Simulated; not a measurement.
# Y2Pd: a trial structure relaxed

Where does Y2Pd go from the start given, AlB2 type (P6/mmm, No. 191)?

Computed with an electronic-structure code (DFT PBE, scalar-relativistic, plane waves, PAW, unless a step's input says otherwise).

### Step 1. The structure to begin with

It takes space group P6/mmm (No. 191, hexagonal). Conventional cell: a = 4.079 Å, b = 4.079 Å, c = 4.404 Å, α = 90.00°, β = 90.00°, γ = 120.00°. Y (site symmetry -6m2) is surrounded by 3 Y at 2.35 Å. Pd (site symmetry 6/mmm) has 12 Y at 3.22 Å as nearest neighbours.

Coordinates:

```cif
data_structure
_symmetry_space_group_name_H-M 'P 1'
_symmetry_Int_Tables_number 1
_cell_length_a 4.0789
_cell_length_b 4.0789
_cell_length_c 4.4041
_cell_angle_alpha 90.000
_cell_angle_beta 90.000
_cell_angle_gamma 120.000
_cell_volume 63.46
loop_
_atom_site_label
_atom_site_type_symbol
_atom_site_fract_x
_atom_site_fract_y
_atom_site_fract_z
_atom_site_occupancy
Y1 Y 0.33333 0.66667 0.50000 1
Y2 Y 0.66667 0.33333 0.50000 1
Pd1 Pd 0.00000 0.00000 0.00000 1
```

This is candidate A: AlB2 type (P6/mmm, No. 191).

### Step 2. A first look at the start (candidate A)

input.yaml reads:

```yaml
crystal:
  lattice:
    - [4.0789162308, 0.0, 0.0]
    - [-2.0394581154, 3.5324450758, 0.0]
    - [0.0, 0.0, 4.404145432]
  atoms:
    - { symbol: "Y", position: [0.3333333333, 0.6666666667, 0.5] }
    - { symbol: "Y", position: [0.6666666667, 0.3333333333, 0.5] }
    - { symbol: Pd, position: [0.0, 0.0, 0.0] }
basis:
  ecutwfc: 420
kpoints:
  mp_grid: { grid: [6, 6, 4] }
hamiltonian:
  xc: pbe
scf:
  occupations: { method: gaussian, width: 0.1 }
  lower_state_search: "off"
output:
  forces: true
  stress: true
  eigenvalues: true
```

Command:

```sh
$ dft run input.yaml --threads 1 --pin off --max-ram 2560MiB --backend cpu --events-out ev --progress --plain --runs-dir out
```

The program printed (excerpt; [...] marks lines left out):

```text
[...]
SCF converged after 7 iterations
Free energy (F): -14665.578068 eV
[...]
E sigma→0 (E₀):  -14665.567851 eV
Entropy (-TS):   -0.020434 eV (-6.811 meV/atom)
Fermi energy:    14.431194 eV
[...]
--- Forces (eV/Å), atoms counted from 1 ---
  atom   1  Y     -0.00000000    -0.00000000     0.00000000
  atom   2  Y      0.00000000     0.00000000     0.00000000
  atom   3  Pd     0.00000000     0.00000000     0.00000000
[...]
--- Stress (GPa, compression-positive) ---
       36.262124       0.000000       0.000000
        0.000000      36.262124       0.000000
        0.000000       0.000000     -18.706356
  P = ⅓ Tr σ = 17.9393 GPa (179.393 kbar)
--- Band table (eV; the first three rows and the last of 21) ---
  k-point 0: bands = ["-69.9420", "-35.7118", "-35.6275", "-35.6275", "-29.3650", "-27.0912", "-10.8265", "-10.8265", "-8.8411", "-7.1224", "-6.6741", "-6.6741", "9.3782", "10.7216", "11.6699", "11.6699", "11.8719", "11.8719", "14.7046", "14.7046", "14.7781", "16.0474", "16.0474", "18.1773"]
[...]
```

It took 3.6 s on 1 thread of Intel Xeon Platinum 8259CL at 2.50GHz (Skylake/Cascade Lake), shared host; peak memory 0.39 GiB.

The probe gives pressure 17.9 GPa, largest force 0.00 eV/Å, gap on this mesh none (metal). With stress or forces this large, a rough relaxation on a coarse mesh goes ahead of the careful one.

### Step 3. Coarse relaxation (candidate A)

Edit input.yaml of step 2 so:

```diff
@@ -22 +22,6 @@
   eigenvalues: true
+relax:
+  adjacent_minimum: "off"
+  f_tol: 0.04
+  max_steps: 70
+  cell: { stress_tol: 0.4 }
```

Command:

```sh
$ dft run input.yaml --threads 1 --pin off --max-ram 2560MiB --backend cpu --events-out ev --progress --plain --runs-dir out
```

The program printed:

```text
Warning: RAYON_NUM_THREADS=1 ignored (pool sized by the plan → 1); use --threads N
Engine: dft, x86_64-unknown-linux-gnu
Pseudopotentials: kind: paw
Pseudopotential: Y, paw, valence charge 11, recommended cutoff 420 eV (normal), Y.paw
Pseudopotential: Pd, paw, valence charge 18, recommended cutoff 420 eV (normal), Pd.paw
Functional definition: PBE
  parameter kappa = 0.804
  parameter beta = 0.06672455060314922
  exchange = pbe_x(kappa = kappa, mu = beta*pi^2/3)
  correlation = pbe_c(beta = beta)
Crystal: 3 atoms, lattice volume = 63.457 Å³
Basis set: ecut = 420 eV, 1215 PW (Γ), exchange–correlation on 60×60×60 points (8 copies of the dense FFT grid, shifted against one another)
Bands: 24, of which v1, the nominal top of the filled ones, is band 20 counted from 1 (19 counted from 0)
Symmetry: 24 space group operations
Space group: P6/mmm (ITA 191), of the structure as read, at distance tolerance 4.0e-5 Å
k-points: 21 of 144
Non-local potential: Y, projectors of the file, l = 0: 3, l = 1: 2, l = 2: 2, l = 3: 1
Non-local potential: Pd, projectors of the file, l = 0: 2, l = 1: 2, l = 2: 2, l = 3: 1
PAW form: soft (Blöchl's): semilocal exchange-correlation on the pseudo side does not see the compensation charge
PAW one-centre angular grid: Y, 590 points (default); XC on 64 Gauss nodes
PAW one-centre angular grid: Pd, 590 points (default); XC on 64 Gauss nodes
Initial density: superposition of atomic densities (neutral atoms: chi_scale 0, normalization atom), corrected by the library's trained network
Initial wavefunctions: pseudopotential atomic-orbital guess
Functional: x = pbe(κ = 0.804, μ = 0.2195149727645171), c = pbe(β = 0.06672455060314922)
SCF iter   1: F=—  HF=-14665.612257 eV  |F-HF|=—  |Δ(HF+E_count)|=         —  Δρ=1.33e-2  dr2=1.89e-1  ethr=1.77e-3  ⟨swp⟩=5.0  Hψ=2015  notcnv=0
preconditioner: auto → Kerker (q_TF=auto, 2.526 Å⁻¹)  [metal: Δε(μ)=0.029 eV  Ē_g=3.825 eV  σ=0.100 eV  W_gap=0.16  n_scr=20 (ndim 8)  ℏωp=18.6 eV  f_vac=0.000  D(μ)=5.24/eV (n_scr^D=70)]
SCF iter   2: F=—  HF=-14665.591657 eV  |F-HF|=—  |Δ(HF+E_count)|=   2.06e-2  Δρ=7.82e-3  dr2=6.97e-2  ethr=4.72e-4  ⟨swp⟩=1.0  Hψ=672  notcnv=0
SCF iter   3: F=—  HF=-14665.578552 eV  |F-HF|=—  |Δ(HF+E_count)|=   1.31e-2  Δρ=1.40e-3  dr2=2.62e-3  ethr=1.74e-4  ⟨swp⟩=2.1  Hψ=620  notcnv=0
SCF iter   4: F=—  HF=-14665.578130 eV  |F-HF|=—  |Δ(HF+E_count)|=   4.22e-4  Δρ=5.35e-4  dr2=2.27e-4  ethr=6.56e-6  ⟨swp⟩=2.2  Hψ=709  notcnv=0
SCF iter   5: F=—  HF=-14665.578127 eV  |F-HF|=—  |Δ(HF+E_count)|=   2.75e-6  Δρ=1.66e-4  dr2=1.44e-5  ethr=5.67e-7  ⟨swp⟩=2.4  Hψ=763  notcnv=0
SCF iter   6: F=—  HF=-14665.578068 eV  |F-HF|=—  |Δ(HF+E_count)|=   5.89e-5  Δρ=4.47e-5  dr2=1.37e-6  ethr=3.60e-8  ⟨swp⟩=2.1  Hψ=894  notcnv=0
SCF iter   7: F=-14665.578068 eV  HF=-14665.578068 eV  |F-HF|=6.68e-9  |Δ(HF+E_count)|=   9.58e-8  Δρ=1.00e-5  dr2=5.74e-8  ethr=2.50e-10  ⟨swp⟩=3.5  Hψ=2064  notcnv=0
SCF 1 converged in 7 iterations: F = -14665.578068 eV  dr2 = 5.74e-8
relax step   1: F+E_penalty+E_count = -14665.57806812 eV  Δ(F+E_penalty+E_count) = +0.000e0 eV  max|allowed force component| = 3.392e-17 eV/Å  Δτ_max = 0.0000 Å  P = +17.939 GPa  Ω = 63.457 Å³  (7 SCF iters, dr2 threshold 1.00e-7 eV, accepted)
Crystal: 3 atoms, lattice volume = 67.136 Å³
Basis set: ecut = 420 eV, 1305 PW (Γ), exchange–correlation on 60×60×60 points (8 copies of the dense FFT grid, shifted against one another)
Initial density: handed on by an earlier stage of this run
Initial wavefunctions: those handed on with the density
SCF iter   1: F=—  HF=-14667.248073 eV  |F-HF|=—  |Δ(HF+E_count)|=         —  Δρ=2.71e-2  dr2=1.39e0  ethr=3.10e-3  ⟨swp⟩=6.0  Hψ=2276  notcnv=0
preconditioner: auto → Kerker (q_TF=auto, 2.503 Å⁻¹)  [metal: Δε(μ)=0.079 eV  Ē_g=4.035 eV  σ=0.100 eV  W_gap=0.42  n_scr=20 (ndim 8)  ℏωp=18.1 eV  f_vac=0.000  D(μ)=3.59/eV (n_scr^D=28)]
SCF iter   2: F=—  HF=-14667.051151 eV  |F-HF|=—  |Δ(HF+E_count)|=   1.97e-1  Δρ=1.49e-2  dr2=1.68e-1  ethr=3.10e-3  ⟨swp⟩=2.0  Hψ=758  notcnv=0  defer=3
SCF iter   3: F=—  HF=-14667.018529 eV  |F-HF|=—  |Δ(HF+E_count)|=   3.26e-2  Δρ=5.61e-3  dr2=4.83e-2  ethr=4.20e-4  ⟨swp⟩=2.0  Hψ=684  notcnv=0  defer=4
SCF iter   4: F=—  HF=-14667.007743 eV  |F-HF|=—  |Δ(HF+E_count)|=   1.08e-2  Δρ=1.63e-3  dr2=2.21e-3  ethr=1.21e-4  ⟨swp⟩=2.0  Hψ=650  notcnv=0  defer=4
SCF iter   5: F=—  HF=-14667.007651 eV  |F-HF|=—  |Δ(HF+E_count)|=   9.16e-5  Δρ=8.66e-4  dr2=1.10e-3  ethr=5.53e-6  ⟨swp⟩=2.0  Hψ=700  notcnv=0  defer=4
SCF iter   6: F=—  HF=-14667.007521 eV  |F-HF|=—  |Δ(HF+E_count)|=   1.30e-4  Δρ=1.39e-4  dr2=1.83e-5  ethr=2.74e-6  ⟨swp⟩=1.7  Hψ=555  notcnv=0  defer=4
SCF iter   7: F=—  HF=-14667.007446 eV  |F-HF|=—  |Δ(HF+E_count)|=   7.55e-5  Δρ=3.24e-5  dr2=9.10e-7  ethr=4.59e-8  ⟨swp⟩=2.0  Hψ=612  notcnv=0  defer=4
SCF iter   8: F=-14667.007446 eV  HF=-14667.007446 eV  |F-HF|=5.95e-8  |Δ(HF+E_count)|=   1.30e-8  Δρ=1.08e-5  dr2=1.09e-7  ethr=7.50e-10  ⟨swp⟩=5.6  Hψ=1922  notcnv=0
SCF 2 converged in 8 iterations: F = -14667.007446 eV  dr2 = 1.09e-7
relax step   2: F+E_penalty+E_count = -14667.00744567 eV  Δ(F+E_penalty+E_count) = -1.429e0 eV  max|allowed force component| = 3.701e-17 eV/Å  Δτ_max = 0.0000 Å  P = +8.664 GPa  Ω = 67.136 Å³  energy of the carried Pulay correction = -4.139e-4 eV  (8 SCF iters, dr2 threshold 3.00e-7 eV, accepted)
Crystal: 3 atoms, lattice volume = 67.967 Å³
Basis set: ecut = 420 eV, 1339 PW (Γ), exchange–correlation on 60×60×60 points (8 copies of the dense FFT grid, shifted against one another)
iter 1 solved again at ethr=6.82e-4 eV; its pass at ethr=3.10e-3 eV (dr2=2.73e-1 eV) is discarded
SCF iter   1: F=—  HF=-14668.009257 eV  |F-HF|=—  |Δ(HF+E_count)|=         —  Δρ=1.27e-2  dr2=2.75e-1  ethr=6.82e-4  ⟨swp⟩=1.0  Hψ=2984  notcnv=0
preconditioner: auto → Kerker (q_TF=auto, 2.498 Å⁻¹)  [metal: Δε(μ)=0.012 eV  Ē_g=3.782 eV  σ=0.100 eV  W_gap=0.07  n_scr=20 (ndim 8)  ℏωp=18.0 eV  f_vac=0.000  D(μ)=6.01/eV (n_scr^D=70)]
SCF iter   2: F=—  HF=-14667.969071 eV  |F-HF|=—  |Δ(HF+E_count)|=   4.02e-2  Δρ=7.21e-3  dr2=9.47e-2  ethr=6.82e-4  ⟨swp⟩=1.0  Hψ=504  notcnv=0
SCF iter   3: F=—  HF=-14667.947682 eV  |F-HF|=—  |Δ(HF+E_count)|=   2.14e-2  Δρ=1.09e-3  dr2=7.58e-4  ethr=2.37e-4  ⟨swp⟩=2.0  Hψ=636  notcnv=0
SCF iter   4: F=—  HF=-14667.947632 eV  |F-HF|=—  |Δ(HF+E_count)|=   4.95e-5  Δρ=4.15e-4  dr2=1.08e-4  ethr=1.89e-6  ⟨swp⟩=2.5  Hψ=990  notcnv=0
SCF iter   5: F=—  HF=-14667.947553 eV  |F-HF|=—  |Δ(HF+E_count)|=   7.90e-5  Δρ=1.04e-4  dr2=8.21e-6  ethr=2.69e-7  ⟨swp⟩=2.3  Hψ=795  notcnv=0
SCF iter   6: F=—  HF=-14667.947553 eV  |F-HF|=—  |Δ(HF+E_count)|=   2.88e-7  Δρ=2.48e-5  dr2=6.12e-7  ethr=2.05e-8  ⟨swp⟩=2.3  Hψ=695  notcnv=0
SCF iter   7: F=-14667.947553 eV  HF=-14667.947553 eV  |F-HF|=6.02e-9  |Δ(HF+E_count)|=   1.63e-8  Δρ=4.56e-6  dr2=1.95e-8  ethr=7.50e-10  ⟨swp⟩=5.2  Hψ=1819  notcnv=0
SCF 3 converged in 7 iterations: F = -14667.947553 eV  dr2 = 1.95e-8
relax step   3: F+E_penalty+E_count = -14667.94755348 eV  Δ(F+E_penalty+E_count) = -9.401e-1 eV  max|allowed force component| = 1.419e-16 eV/Å  Δτ_max = 0.0000 Å  P = +5.328 GPa  Ω = 67.967 Å³  energy of the carried Pulay correction = -4.880e-4 eV  (7 SCF iters, dr2 threshold 3.00e-7 eV, accepted)
[... from here on, the SCF cycles and remarks between the steps are left out ...]
relax step   4: F+E_penalty+E_count = -14668.76023085 eV  Δ(F+E_penalty+E_count) = -8.127e-1 eV  max|allowed force component| = 1.542e-17 eV/Å  Δτ_max = 0.0000 Å  P = +3.571 GPa  Ω = 67.778 Å³  energy of the carried Pulay correction = -4.474e-4 eV  (6 SCF iters, dr2 threshold 3.00e-7 eV, accepted)
relax step   5: F+E_penalty+E_count = -14669.37752944 eV  Δ(F+E_penalty+E_count) = -6.173e-1 eV  max|allowed force component| = 9.642e-31 eV/Å  Δτ_max = 0.0000 Å  P = +3.128 GPa  Ω = 66.856 Å³  energy of the carried Pulay correction = -3.237e-4 eV  (6 SCF iters, dr2 threshold 3.00e-7 eV, accepted)
relax step   6: F+E_penalty+E_count = -14669.79348170 eV  Δ(F+E_penalty+E_count) = -4.160e-1 eV  max|allowed force component| = 2.313e-16 eV/Å  Δτ_max = 0.0000 Å  P = +2.870 GPa  Ω = 65.931 Å³  energy of the carried Pulay correction = -1.979e-4 eV  (6 SCF iters, dr2 threshold 3.00e-7 eV, accepted)
relax step   7: F+E_penalty+E_count = -14670.01959215 eV  Δ(F+E_penalty+E_count) = -2.261e-1 eV  max|allowed force component| = 7.401e-17 eV/Å  Δτ_max = 0.0000 Å  P = +1.397 GPa  Ω = 65.406 Å³  energy of the carried Pulay correction = -1.166e-4 eV  (6 SCF iters, dr2 threshold 3.00e-7 eV, accepted)
relax step   8: F+E_penalty+E_count = -14670.03043611 eV  Δ(F+E_penalty+E_count) = -1.084e-2 eV  max|allowed force component| = 9.869e-17 eV/Å  Δτ_max = 0.0000 Å  P = +0.435 GPa  Ω = 65.558 Å³  energy of the carried Pulay correction = -1.272e-4 eV  (6 SCF iters, dr2 threshold 3.00e-7 eV, accepted)
relax step   9: F+E_penalty+E_count = -14670.03333831 eV  Δ(F+E_penalty+E_count) = -2.902e-3 eV  max|allowed force component| = 1.172e-16 eV/Å  Δτ_max = 0.0000 Å  P = +0.372 GPa  Ω = 65.761 Å³  energy of the carried Pulay correction = -1.528e-4 eV  (6 SCF iters, dr2 threshold 3.00e-7 eV, accepted)
relax step  10: F+E_penalty+E_count = -14670.03368575 eV  Δ(F+E_penalty+E_count) = -3.474e-4 eV  max|allowed force component| = 8.018e-17 eV/Å  Δτ_max = 0.0000 Å  P = -0.148 GPa  Ω = 66.183 Å³  energy of the carried Pulay correction = -2.023e-4 eV  (6 SCF iters, dr2 threshold 3.00e-7 eV, accepted)
relax step  11: F+E_penalty+E_count = -14670.14539533 eV  Δ(F+E_penalty+E_count) = -1.117e-1 eV  max|allowed force component| = 8.018e-17 eV/Å  Δτ_max = 0.0000 Å  P = +2.369 GPa  Ω = 66.183 Å³  stress off target by 3.55e0 GPa  SCF on the basis re-selected at this cell (its energy is not comparable with the rows above)  (7 SCF iters)
relax step  12: F+E_penalty+E_count = -14670.17119356 eV  Δ(F+E_penalty+E_count) = -2.580e-2 eV  max|allowed force component| = 7.401e-17 eV/Å  Δτ_max = 0.0000 Å  P = +0.824 GPa  Ω = 67.653 Å³  energy of the carried Pulay correction = -1.991e-4 eV  (7 SCF iters, dr2 threshold 3.00e-7 eV, accepted)
relax step  13: F+E_penalty+E_count = -14670.17506541 eV  Δ(F+E_penalty+E_count) = -3.872e-3 eV  max|allowed force component| = 1.295e-16 eV/Å  Δτ_max = 0.0000 Å  P = -0.124 GPa  Ω = 68.677 Å³  energy of the carried Pulay correction = -3.693e-4 eV  (6 SCF iters, dr2 threshold 3.00e-7 eV, accepted)
iter 1 solved again at ethr=3.18e-8 eV; its pass at ethr=3.10e-3 eV (dr2=1.27e-5 eV) is discarded
SCF iter   1: F=—  HF=-14670.175272 eV  |F-HF|=—  |Δ(HF+E_count)|=         —  Δρ=1.34e-4  dr2=5.19e-7  ethr=3.18e-8  ⟨swp⟩=3.6  Hψ=3304  notcnv=0
preconditioner: auto → Kerker (q_TF=auto, 2.493 Å⁻¹)  [metal: Δε(μ)=0.012 eV  Ē_g=12.233 eV  σ=0.100 eV  W_gap=0.07  n_scr=26 (ndim 8)  ℏωp=23.7 eV  f_vac=0.000  D(μ)=4.50/eV (n_scr^D=44)]
SCF iter   2: F=—  HF=-14670.175301 eV  |F-HF|=—  |Δ(HF+E_count)|=   2.93e-5  Δρ=6.79e-5  dr2=1.13e-7  ethr=1.30e-9  ⟨swp⟩=2.3  Hψ=735  notcnv=0
SCF iter   3: F=—  HF=-14670.175312 eV  |F-HF|=—  |Δ(HF+E_count)|=   1.09e-5  Δρ=7.41e-6  dr2=4.21e-9  ethr=2.83e-10  ⟨swp⟩=2.8  Hψ=895  notcnv=0
iter 4 did not close the SCF: its close was put off for the readings that it lacked (scf_convergence_deferred on its scf_iter line)
SCF iter   4: F=-14670.175312 eV  HF=-14670.175312 eV  |F-HF|=1.46e-10  |Δ(HF+E_count)|=   1.17e-7  Δρ=9.60e-7  dr2=6.40e-10  ethr=1.05e-11  ⟨swp⟩=2.3  Hψ=912  notcnv=0
iter 5 did not close the SCF: its close was put off for the readings that it lacked (scf_convergence_deferred on its scf_iter line)
SCF iter   5: F=-14670.175312 eV  HF=-14670.175312 eV  |F-HF|=9.09e-12  |Δ(HF+E_count)|=  2.26e-10  Δρ=1.42e-7  dr2=1.36e-11  ethr=1.60e-12  ⟨swp⟩=2.4  Hψ=728  notcnv=0
SCF iter   6: F=-14670.175312 eV  HF=-14670.175312 eV  |F-HF|=1.82e-12  |Δ(HF+E_count)|=  7.28e-12  Δρ=3.66e-8  dr2=1.50e-12  ethr=1.00e-12  ⟨swp⟩=1.3  Hψ=1134  notcnv=0
SCF 14 converged in 6 iterations: F = -14670.175312 eV  dr2 = 1.50e-12
relax step  14: F+E_penalty+E_count = -14670.17531196 eV  Δ(F+E_penalty+E_count) = -2.465e-4 eV  max|allowed force component| = 1.018e-16 eV/Å  Δτ_max = 0.0000 Å  P = -0.139 GPa  Ω = 68.677 Å³  stress off target by 1.56e-1 GPa  SCF on the basis re-selected at this cell (its energy is not comparable with the rows above)  (6 SCF iters)
basis re-selected at this cell: Δ(F+E_penalty+E_count) = -2.465e-4 eV, ΔP = -0.015 GPa vs the last step (what re-selecting the basis moved, of the pressure what is left beyond the Pulay correction that the steps carried, after the strain that the cell walked since its last selection, with what the two solves' SCF thresholds leave and, on support functions, any second-order correction that the steps lacked; it is no measure of the basis error at this ecutwfc). This SCF's stress stands 1.56e-1 GPa from its target on what of the cell is left free (relax.cell.stress_tol is 4.00e-1 GPa) and its largest allowed force component is 1.02e-16 eV/Å (relax.f_tol is 4.00e-2 eV/Å): within both
SCF converged after 6 iterations
Free energy (F): -14670.175312 eV
Harris-Foulkes:  -14670.175312 eV  (|F-HF|=1.82e-12)
Internal energy: -14670.152827 eV  (E = F + TS)
E sigma→0 (E₀):  -14670.164069 eV
Entropy (-TS):   -0.022485 eV (-7.495 meV/atom)
Fermi energy:    13.380055 eV
--- Per-component energies (eV) ---
  E_band       = -409.522759
  E_kinetic    = 1127.048520
  E_local      = -3546.792109  (includes V_loc(G=0)·N_el)
  E_nonlocal   = 316.848157
  E_hartree    = 1370.370113
  E_xc         = -517.110944
  E_vxc        = -612.189495  (∫ρ·V_xc dr)
  E_paw        = -9400.443141  (= ΣΔE_a)
  E_vpaw       = -435.178193  (= ΣTr[D̂ρ^β])
  E_aug_tail   = 0.000209  (compensation charges beyond the density's cutoff)
  E_ewald      = -4020.073631
  E_smearing   = -0.022485  (= −TS)
  E_closure    = -0.000000  (closes the sum)
  Σ components = -14670.175312   (vs F -14670.175312, Δ=0.00e0)
--- Forces (eV/Å), atoms counted from 1 ---
  atom   1  Y      0.00000000     0.00000000     0.00000000
  atom   2  Y      0.00000000    -0.00000000    -0.00000000
  atom   3  Pd    -0.00000000     0.00000000     0.00000000
  max |Σ_I F_I| component: 2.78e-17 eV/Å
--- Stress (GPa, compression-positive) ---
       -0.130642      -0.000000       0.000000
       -0.000000      -0.130642       0.000000
        0.000000       0.000000      -0.155800
  P = ⅓ Tr σ = -0.1390 GPa (-1.390 kbar)
--- Band table (eV; the first three rows and the last of 21) ---
  k-point 0: bands = ["-70.9319", "-36.6388", "-36.6388", "-36.5644", "-29.3306", "-28.9904", "-9.8650", "-9.8650", "-8.7505", "-8.7505", "-8.7299", "-8.4592", "8.1175", "10.0169", "10.7901", "10.7901", "11.5025", "11.5025", "13.1364", "13.1562", "13.1562", "14.0013", "15.1475", "15.1475"]
  k-point 1: bands = ["-70.9304", "-36.6365", "-36.6365", "-36.5907", "-29.2725", "-28.9371", "-9.7908", "-9.7908", "-9.2914", "-8.9462", "-8.6991", "-8.6991", "9.3490", "10.5323", "10.5323", "10.6959", "10.6959", "10.7811", "14.1877", "14.1877", "14.3399", "14.4984", "14.4984", "16.0884"]
  k-point 2: bands = ["-70.9289", "-36.6342", "-36.6342", "-36.6170", "-29.2134", "-28.8830", "-9.8061", "-9.7150", "-9.7150", "-9.3997", "-8.6470", "-8.6470", "10.1723", "10.1723", "10.1984", "10.1984", "11.0694", "11.6770", "13.8547", "13.8547", "14.2311", "14.8177", "14.8177", "16.1565"]
  k-point 20: bands = ["-70.9289", "-36.6343", "-36.6343", "-36.6169", "-29.0510", "-29.0510", "-9.8597", "-9.6043", "-9.6043", "-9.1878", "-9.1878", "-8.4734", "10.0779", "10.3178", "10.3178", "11.0222", "11.0222", "12.5693", "12.6549", "12.6549", "12.8783", "14.6843", "14.6843", "16.8870"]
--- Relaxed structure (12 steps of the walk, 12 accepted, 2 SCFs on fresh bases) ---
  F+E_penalty+E_count = -14670.17531196 eV   max|allowed force component| = 1.018e-16 eV/Å   (the final SCF, on the basis selected at the relaxed cell)
  cell:  # Å, volume = 68.6768 Å³
    - [5.050136701694968, -2.1597474129896266e-33, 0.0]
    - [-2.525068350847484, 4.373546676251998, 0.0]
    - [0.0, 0.0, 3.1093737715068097]
  atoms:
    - { symbol: Y, position: [0.3333333333333333, 0.6666666666666666, 0.5] }
    - { symbol: Y, position: [0.6666666666666666, 0.3333333333333333, 0.5] }
    - { symbol: Pd, position: [-6.362681032912763e-35, -7.572382990099436e-36, 0.0] }
```

Run time: 39 s. Hardware: 1 thread of Intel Xeon Platinum 8259CL at 2.50GHz (Skylake/Cascade Lake), shared host; peak memory 0.42 GiB.

Step by step:

```csv
step,energy from step 1 (eV/cell),largest force component (eV/Å),pressure (GPa),volume (Å³)
1,0.0000,0.0000,17.94,63.46
2,-1.4294,0.0000,8.66,67.14
3,-2.3695,0.0000,5.33,67.97
4,-3.1822,0.0000,3.57,67.78
5,-3.7995,0.0000,3.13,66.86
6,-4.2154,0.0000,2.87,65.93
7,-4.4415,0.0000,1.40,65.41
8,-4.4524,0.0000,0.44,65.56
9,-4.4553,0.0000,0.37,65.76
10,-4.4556,0.0000,-0.15,66.18
11,-4.5673,0.0000,2.37,66.18
12,-4.5931,0.0000,0.82,67.65
13,-4.5970,0.0000,-0.12,68.68
14,-4.5972,0.0000,-0.14,68.68
```

Step 1 is the start. Steps 11, 14 each repeat the geometry before them on a plane-wave basis chosen anew, so the energy can jump there without any move.

|  | before | after | change |
| --- | --- | --- | --- |
| a (Å) | 4.079 | 5.050 | +23.8 % |
| b (Å) | 4.079 | 5.050 | +23.8 % |
| c (Å) | 4.404 | 3.109 | -29.4 % |
| volume (Å³/atom) | 21.15 | 22.89 | +8.2 % |
| shortest distance (Å) | 2.355 | 2.916 | +23.8 % |
| space group (0.01 Å) | P6/mmm | P6/mmm | same |

Forces and stress were held to the start's 24 operations: a distortion of lower symmetry was not tested.

[end of part 1 of 2]
